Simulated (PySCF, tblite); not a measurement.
# C₃H₈GeN₂Si: geometry, infrared bands and NMR shifts

What infrared bands and NMR shifts should C₃H₈GeN₂Si (`N#[C][Ge@@H]([NH2])/[CH]=C\[SiH3]`) show?

The runs use tblite 0.8.0 and PySCF 2.14.0, with density-fitted response routines of our own; the level of theory stands in each step. All values are computed, except where a source is named. Atoms count from 0, in the outputs and in this text.

**1. The molecule as given**

15 atoms, charge 0, multiplicity 1; geometry from: force field or distance geometry start.

Bonds of the start (Å): N0–C1 1.16, C1–Ge2 1.91, Ge2–N3 1.85, Ge2–C4 1.92, C4–C5 1.35, C5–Si6 1.83, Ge2–H7 1.55, N3–H8 1.05, N3–H9 1.06, C4–H10 1.09, C5–H11 1.09, Si6–H12 1.48, Si6–H13 1.46, Si6–H14 1.46.

**2. Geometry optimisation with GFN2-xTB**

What the job is given:

```
{"job": {"kind": "relax", "xc": "GFN2-xTB", "basis": "xTB"}, "charge": 0, "multiplicity": 1}
N      1.737700    -2.109200    -1.938100
C      1.458700    -1.344800    -1.104700
Ge     1.046400    -0.097700     0.286900
N      2.618000     0.727200     0.825400
C     -0.152500     1.220400    -0.426900
C     -1.484100     1.046200    -0.501400
Si    -2.299300    -0.483700     0.096300
H      0.446100    -0.858600     1.497700
H      3.396900     0.214500     0.338500
H      2.713900     0.522900     1.861200
H      0.223300     2.162400    -0.817400
H     -2.130600     1.818300    -0.914000
H     -3.015700    -1.190000    -0.992700
H     -3.255100    -0.183600     1.164800
H     -1.308200    -1.436300     0.602700
```

The run is started by

```sh
OMP_NUM_THREADS=1 python probes_run.py task.json out
```

One launch serves the whole session: the jobs run in the order shown.

Log:

```text
step      E/eV     max force
  0    -541.03686    2.559
  1    -541.00664    7.822
  2    -541.20127    1.626
  3    -541.23318    1.099
  4    -541.25896    0.387
  5    -541.28875    0.556
  6    -541.30533    0.419
  7    -541.32053    0.270
  8    -541.33085    0.320
  9    -541.34448    0.501
 10    -541.36042    0.540
 11    -541.37643    0.360
 12    -541.38707    0.216
 13    -541.39392    0.253
 14    -541.40111    0.295
 15    -541.41126    0.318
 16    -541.42277    0.271
 17    -541.43192    0.209
 18    -541.43795    0.186
 19    -541.44253    0.195
 20    -541.44644    0.173
 21    -541.44982    0.143
 22    -541.45242    0.133
 23    -541.45457    0.147
 24    -541.45627    0.124
 25    -541.45756    0.089
 26    -541.45885    0.120
 27    -541.46060    0.177
 28    -541.46290    0.191
 29    -541.46518    0.126
 30    -541.46681    0.084
 31    -541.46792    0.091
 32    -541.46911    0.117
 33    -541.47062    0.130
 34    -541.47197    0.095
 35    -541.47283    0.058
 36    -541.47340    0.067
 37    -541.47398    0.062
 38    -541.47458    0.061
 39    -541.47507    0.060
 40    -541.47546    0.053
 41    -541.47593    0.060
 42    -541.47671    0.083
 43    -541.47780    0.084
 44    -541.47871    0.054
 45    -541.47933    0.056
 46    -541.47987    0.057
 47    -541.48068    0.078
 48    -541.48216    0.127
 49    -541.48464    0.167
 50    -541.48773    0.252
 51    -541.49123    0.118
 52    -541.49220    0.518
 53    -541.49688    0.153
 54    -541.49936    0.293
 55    -541.50340    0.267
 56    -541.50656    0.121
 57    -541.50921    0.112
 58    -541.51131    0.191
 59    -541.51035    0.290
 60    -541.51366    0.093
 61    -541.51462    0.090
 62    -541.51705    0.107
 63    -541.51790    0.104
 64    -541.52020    0.089
 65    -541.52129    0.094
 66    -541.52235    0.069
 67    -541.52284    0.084
 68    -541.52322    0.059
 69    -541.52369    0.073
 70    -541.52456    0.115
 71    -541.52582    0.143
 72    -541.52727    0.100
 73    -541.52821    0.075
 74    -541.52884    0.071
 75    -541.52933    0.069
 76    -541.53000    0.082
 77    -541.53082    0.099
 78    -541.53173    0.092
 79    -541.53242    0.058
 80    -541.53281    0.037
 81    -541.53302    0.033
 82    -541.53322    0.035
 83    -541.53355    0.040
 84    -541.53403    0.060
 85    -541.53459    0.066
 86    -541.53493    0.053
 87    -541.53507    0.025
 88    -541.53514    0.024
 89    -541.53527    0.031
 90    -541.53545    0.037
 91    -541.53561    0.034
 92    -541.53572    0.034
 93    -541.53578    0.043
 94    -541.53584    0.040
 95    -541.53594    0.032
 96    -541.53607    0.039
 97    -541.53618    0.029
 98    -541.53625    0.031
 99    -541.53633    0.034
100    -541.53644    0.042
101    -541.53657    0.046
102    -541.53668    0.032
103    -541.53676    0.020
104    -541.53680    0.017
105    -541.53685    0.037
106    -541.53693    0.038
107    -541.53708    0.050
108    -541.53732    0.045
109    -541.53753    0.033
110    -541.53764    0.027
111    -541.53771    0.020
112    -541.53780    0.030
113    -541.53799    0.048
114    -541.53822    0.052
115    -541.53840    0.033
116    -541.53848    0.023
117    -541.53855    0.021
118    -541.53865    0.031
119    -541.53880    0.042
120    -541.53893    0.032
121    -541.53899    0.014
122    -541.53902    0.011
123    -541.53904    0.014
124    -541.53907    0.025
125    -541.53913    0.030
126    -541.53920    0.024
127    -541.53924    0.012
128    -541.53926    0.011
129    -541.53928    0.011
130    -541.53931    0.015
131    -541.53935    0.016
132    -541.53941    0.014
133    -541.53944    0.011
134    -541.53946    0.008
```

Step by step: (not every step is listed) (the energy doesn't fall at every step)

```
step  energy from step 0 (eV)  largest force (eV/Å)
   0                   0.0000                2.5591
   1                   0.0302                7.8218
   2                  -0.1644                1.6258
   3                  -0.1963                1.0987
   4                  -0.2221                0.3873
   5                  -0.2519                0.5560
   6                  -0.2685                0.4187
   7                  -0.2837                0.2701
   8                  -0.2940                0.3198
  20                  -0.4096                0.1733
  32                  -0.4322                0.1168
  44                  -0.4418                0.0539
  56                  -0.4697                0.1213
  68                  -0.4864                0.0590
  80                  -0.4959                0.0369
  92                  -0.4989                0.0343
 104                  -0.4999                0.0168
 116                  -0.5016                0.0230
 128                  -0.5024                0.0107
 129                  -0.5024                0.0108
 130                  -0.5024                0.0150
 131                  -0.5025                0.0164
 132                  -0.5025                0.0142
 133                  -0.5026                0.0114
 134                  -0.5026                0.0076
```

Close pairs (by a distance rule), those that changed most:

```
   bond  before (Å)  after (Å)  change (Å)
 C5–Si6       1.834      1.885      +0.051
  N3–H9       1.060      1.010      -0.050
 Ge2–N3       1.855      1.812      -0.043
  N3–H8       1.052      1.010      -0.042
 Ge2–C4       1.919      1.952      +0.033
 Ge2–H7       1.551      1.526      -0.025
  N0–C1       1.165      1.145      -0.020
Si6–H12       1.483      1.464      -0.018
```

The end geometry stands in the next job.

**3. Harmonic vibrations with GFN2-xTB**

What the job is given:

```
{"job": {"kind": "ir", "xc": "GFN2-xTB", "basis": "xTB"}, "charge": 0, "multiplicity": 1}
N      1.466320    -2.393636    -1.615854
C      1.352440    -1.551494    -0.848825
Ge     1.128071    -0.150985     0.455039
N      2.742758     0.671565     0.477427
C     -0.165008     1.194175    -0.119727
C     -1.462618     1.015292    -0.340833
Si    -2.425714    -0.593576    -0.150122
H      0.757169    -0.903361     1.730217
H      3.565564     0.099430     0.605867
H      2.835512     1.503451     1.042392
H      0.278771     2.173585    -0.279169
H     -2.039848     1.875406    -0.671832
H     -3.280494    -0.729927    -1.331194
H     -3.252470    -0.476257     1.057185
H     -1.504867    -1.725679    -0.032483
```

Log:

```text
mode    cm-1     km/mol
  1      -8.3      0.86
  2      56.0      1.95
  3      73.8      3.46
  4     117.3      2.48
  5     129.9      2.76
  6     155.6      1.04
  7     198.9     24.22
  8     258.1      5.04
  9     326.9      5.72
 10     331.8      6.78
 11     381.9      4.34
 12     457.9     18.01
 13     509.5    263.89
 14     522.3     13.04
 15     553.8    101.54
 16     572.7     13.85
 17     637.0    210.68
 18     655.9     64.49
 19     667.9     50.60
 20     693.1    153.65
 21     734.6     20.96
 22     757.3     76.34
 23     771.6    222.69
 24     781.6    167.10
 25     789.5    388.67
 26     953.6      0.56
 27    1162.8     11.30
 28    1301.3      6.50
 29    1488.2     32.86
 30    1627.6      2.94
 31    1793.9    431.49
 32    2226.4    296.21
 33    2250.8    227.26
 34    2259.7    358.58
 35    2340.7     42.22
 36    2965.4     45.65
 37    2985.6     74.67
 38    3424.9      1.20
 39    3452.0      1.15
```

Which atoms move in the most intense modes:

```
cm⁻¹  km/mol                                   atoms
 510   263.9               N3 36 %, H8 32 %, H9 24 %
 637   210.7                                 H7 70 %
 772   222.7                      H12 51 %, H13 40 %
 790   388.7  H12 30 %, H14 27 %, H13 17 %, Si6 15 %
1794   431.5                                 H7 98 %
2226   296.2                                H13 97 %
2251   227.3                                H14 93 %
2260   358.6                                H12 92 %
```

**4. Nuclear shieldings: PBE0/pcSseg-1**

Same as in step 3 but for these lines:

```diff
@@ -1,2 +1,2 @@
-{"job": {"kind": "ir", "xc": "GFN2-xTB", "basis": "xTB"}, "charge": 0, "multiplicity": 1}
+{"job": {"kind": "nmr", "xc": "PBE0", "basis": "pcSseg-1"}, "charge": 0, "multiplicity": 1}
 N      1.466320    -2.393636    -1.615854
```

With the program's defaults for keys left out, this is: GIAO PBE0/pcSseg-1 NMR shielding, non-relativistic, gas phase.

Log:

```text
coarse grid: 59384 points
cycle   1  E = -2594.0608006576  dE = -9.230e-02  |g| = 1.034e+00  |ddm| = 3.728e+00
cycle   2  E = -2593.8761677553  dE =  1.846e-01  |g| = 1.370e+00  |ddm| = 1.364e+00
cycle   3  E = -2594.1495513941  dE = -2.734e-01  |g| = 3.882e-01  |ddm| = 9.994e-01
cycle   4  E = -2594.1801236906  dE = -3.057e-02  |g| = 1.029e-01  |ddm| = 2.501e-01
cycle   5  E = -2594.1820201271  dE = -1.896e-03  |g| = 2.693e-02  |ddm| = 7.683e-02
cycle   6  E = -2594.1821732145  dE = -1.531e-04  |g| = 5.088e-03  |ddm| = 2.314e-02
cycle   7  E = -2594.1821777757  dE = -4.561e-06  |g| = 1.332e-03  |ddm| = 5.647e-03
final grid: 123552 points
cycle   8  E = -2594.1821629372  dE =  2.170e-07  |g| = 1.674e-03  |ddm| = 3.509e-03
cycle   9  E = -2594.1821620766  dE =  8.606e-07  |g| = 2.473e-03  |ddm| = 3.674e-03
cycle  10  E = -2594.1821636685  dE = -1.592e-06  |g| = 3.215e-04  |ddm| = 2.169e-03
cycle  11  E = -2594.1821636960  dE = -2.755e-08  |g| = 5.005e-05  |ddm| = 3.046e-04
cycle  12  E = -2594.1821636966  dE = -5.693e-10  |g| = 9.600e-06  |ddm| = 4.805e-05
converged SCF energy = -2594.1821636966

GIAO shielding tensors (ppm)
atom      isotropic    diamagn.    paramagn.     s11        s22        s33       span
  0 N      -88.511     338.489    -427.001   -289.142   -276.465    300.073    589.214
  1 C       61.974     264.733    -202.759    -55.572    -49.148    290.644    346.217
  2 Ge    1438.951    2754.726   -1315.775   1309.918   1419.395   1587.538    277.620
  3 N      263.611     316.221     -52.610    223.848    264.650    302.335     78.487
  4 C       33.713     259.854    -226.141    -75.307     31.521    144.925    220.232
  5 C       29.613     259.677    -230.064    -90.507      5.206    174.140    264.647
  6 Si     427.499     880.868    -453.370    401.307    423.605    457.585     56.278
  7 H       25.876      28.567      -2.692     19.133     21.638     36.856     17.724
  8 H       31.380      28.717       2.663     22.661     27.375     44.104     21.443
  9 H       31.652      30.323       1.329     23.276     27.184     44.496     21.221
 10 H       24.796      32.018      -7.222     22.555     23.620     28.213      5.657
 11 H       24.222      30.095      -5.873     22.610     23.393     26.662      4.052
 12 H       27.442      29.042      -1.600     24.675     25.114     32.536      7.861
 13 H       27.455      28.820      -1.365     24.609     25.232     32.523      7.914
 14 H       27.268      30.542      -3.274     22.913     28.132     30.760      7.847
```

Wall time 31 s (1 thread of Intel Xeon Platinum 8375C at 2.90GHz, shared host); peak memory 1 GiB.

Shifts follow as δ = σ(reference) − σ, with reference shieldings (ppm) from runs at the same level and on the same kind of geometry: ¹H TMS 31.72, ¹³C TMS 186.9, ²⁹Si TMS 349.2, ¹⁵N NH3 267.7, ⁷³Ge GeMe4 1331. The references are single molecules in the gas phase, so shifts against H2O, NH3, PH3, H3PO4 or CFCl3 are not on the usual liquid scales and can be off by tens of ppm. Atoms listed in one row are averaged.

```
        atoms                               environment  σ (ppm)  δ (ppm)
           C5                                 alkene CH     29.6    157.3
           C4                                 alkene CH     33.7    153.2
           C1                            nitrile carbon     62.0    125.0
          H11                  hydrogen on an alkene CH    24.22     7.50
          H10                  hydrogen on an alkene CH    24.80     6.92
           H7  hydrogen on a germanium bonded to 2 C, N    25.88     5.84
H12, H13, H14         hydrogen on a silicon bonded to C    27.39     4.33
       H8, H9       hydrogen on a nitrogen bonded to Ge    31.52     0.20
           N0                          nitrile nitrogen    -88.5    356.2
           N3                nitrogen bonded to Ge, 2 H    263.6      4.1
          Ge2             germanium bonded to 2 C, N, H     1439     -108
          Si6                  silicon bonded to C, 3 H    427.5    -78.3
```

Charges from the same density, by scheme (e):

```
atoms  Mulliken    IAO  Hirshfeld  ESP fit
   N0     -0.24  -0.21      -0.21    -0.42
   C1     -0.20  -0.14      -0.04     0.22
  Ge2      0.93   0.90       0.44     0.63
   N3     -0.67  -0.80      -0.32    -1.03
   C4     -0.43  -0.38      -0.12    -0.23
   C5     -0.36  -0.39      -0.12    -0.37
  Si6      0.54   0.60       0.32     0.51
```

Mayer bond orders: N0–C1 2.97, C1–Ge2 0.73, Ge2–N3 0.96, Ge2–C4 0.90, C4–C5 1.92, C5–Si6 0.89.

**5. What came out**

| quantity | value |
| --- | --- |
| strongest single infrared mode (GFN2-xTB) | 1794 cm⁻¹, 431 km/mol |
| zero-point energy (GFN2-xTB) | 59.1 kcal/mol |
| ¹³C shifts against TMS (PBE0/pcSseg-1) | 157.3, 153.2, 125.0 ppm |
| ¹H shifts against TMS (PBE0/pcSseg-1, means over atoms taken as alike) | 7.50, 6.92, 5.84, 4.33, 0.20 ppm |
| ¹⁵N shifts against NH3 (PBE0/pcSseg-1) | 356.2, 4.1 ppm |
| ⁷³Ge shifts against GeMe4 (PBE0/pcSseg-1) | -108 ppm |
| ²⁹Si shifts against TMS (PBE0/pcSseg-1) | -78.3 ppm |

**Reading.** Relaxing lowered the energy by 0.503 eV in 134 steps; the close pair that moved most is C5–Si6, from 1.834 to 1.885 Å. The lowest mode is slightly imaginary (8i cm⁻¹), a soft motion within the noise of the Hessian, so the minimum is not strictly shown. The strongest single mode, at 1794 cm⁻¹, moves mainly H7. Unscaled tight-binding wavenumbers are off by several per cent, some by more. Its intensities can rank the bands wrongly. At PBE0/pcSseg-1: The largest span, 589 ppm, is at N0, where the paramagnetic term is -427 ppm. Spin-orbit coupling is left out, which matters for shieldings and couplings at and beside the heavy atoms.
